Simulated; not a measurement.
# Li3Mn2SbO6: the cost of one run

Method: DFT PBE+U+D3(BJ), scalar-relativistic, plane waves, PAW.

1 further run of the same task is left out (set aside as unsound or not needed).

### Step 1. The starting structure

It takes space group C2/m (No. 12, monoclinic). Conventional cell: a = 5.303 Å, b = 9.156 Å, c = 5.462 Å, α = 90.00°, β = 109.21°, γ = 90.00°. Li (site symmetry 2/m) has 6 O at 2.25 to 2.45 Å as nearest neighbours. Li (site symmetry 2) is surrounded by 6 O at 2.27 to 2.38 Å. Around Mn (site symmetry 2) lie 6 O at 2.13 to 2.15 Å. Around Sb (site symmetry 2/m) lie 6 O at 1.94 to 1.95 Å. O (site symmetry 1) has 1 Sb at 1.95 Å and 2 Mn at 2.14 to 2.15 Å and 3 Li at 2.25 to 2.38 Å as nearest neighbours. O (site symmetry m) has 1 Sb at 1.94 Å and 2 Mn at 2.13 Å and 3 Li at 2.29 to 2.45 Å as nearest neighbours.

Coordinates:

```cif
data_structure
_symmetry_space_group_name_H-M 'C2/m'
_symmetry_Int_Tables_number 12
_cell_length_a 5.3027
_cell_length_b 9.1564
_cell_length_c 5.4622
_cell_angle_alpha 90.000
_cell_angle_beta 109.207
_cell_angle_gamma 90.000
_cell_volume 250.45
loop_
_atom_site_label
_atom_site_type_symbol
_atom_site_symmetry_multiplicity
_atom_site_Wyckoff_symbol
_atom_site_fract_x
_atom_site_fract_y
_atom_site_fract_z
_atom_site_occupancy
Li1 Li 2 d 0.50000 0.00000 0.50000 1
Li2 Li 4 h 0.50000 0.32849 0.50000 1
Mn1 Mn 4 g 0.50000 0.16633 0.00000 1
Sb1 Sb 2 a 0.00000 0.00000 0.00000 1
O1 O 8 j 0.77632 0.84656 0.78774 1
O2 O 4 i 0.76482 0.00000 0.20819 1
```

### Step 2. Na replaced by Li, relaxed

input.yaml reads:

```yaml
crystal:
  lattice:
    - [2.6513643165, -4.5781991863, -0.0006022401]
    - [2.6513643165, 4.5781991863, -0.0006022401]
    - [-1.7957923024, 0.0, 5.1585422474]
  atoms:
    - { symbol: Li, position: [0.5, 0.5, 0.5] }
    - { symbol: Li, position: [0.1715147092, 0.8284852908, 0.5] }
    - { symbol: Li, position: [0.8284852908, 0.1715147092, 0.5] }
    - { symbol: Mn, position: [0.3336707713, 0.6663292287, 0.0], spin: 4.57 }
    - { symbol: Mn, position: [0.6663292287, 0.3336707713, 0.0], spin: 4.57 }
    - { symbol: Sb, position: [0.0, 0.0, 0.0] }
    - { symbol: O, position: [0.9297599885, 0.6228883792, 0.7877387907] }
    - { symbol: O, position: [0.3771116208, 0.0702400115, 0.2122612093] }
    - { symbol: O, position: [0.0702400115, 0.3771116208, 0.2122612093] }
    - { symbol: O, position: [0.6228883792, 0.9297599885, 0.7877387907] }
    - { symbol: O, position: [0.7648174387, 0.7648174387, 0.2081875105] }
    - { symbol: O, position: [0.2351825613, 0.2351825613, 0.7918124895] }
basis:
  ecutwfc: 420
kpoints:
  mp_grid: { grid: [4, 4, 4] }
hamiltonian:
  xc: pbe
  dispersion: d3bj
  hubbard: { sites: [{ species: Mn, l: d, u_eff: 3.9 }] }
scf:
  occupations: { method: gaussian, width: 0.1 }
output:
  forces: true
  stress: true
  eigenvalues: true
  populations: true
magnetization:
  spin_polarized: true
relax:
  adjacent_minimum: "off"
  f_tol: 0.0325
  max_steps: 70
  cell: { stress_tol: 0.24 }
```

On the command line:

```console
$ dft run input.yaml --threads 2 --pin off --max-ram 5120MiB --backend cpu --events-out ev --progress --plain --runs-dir out
```

What time and memory should one allow on 2 threads of Arm Neoverse V1, shared host?

About 2 min, with a peak of 0.75 GiB.
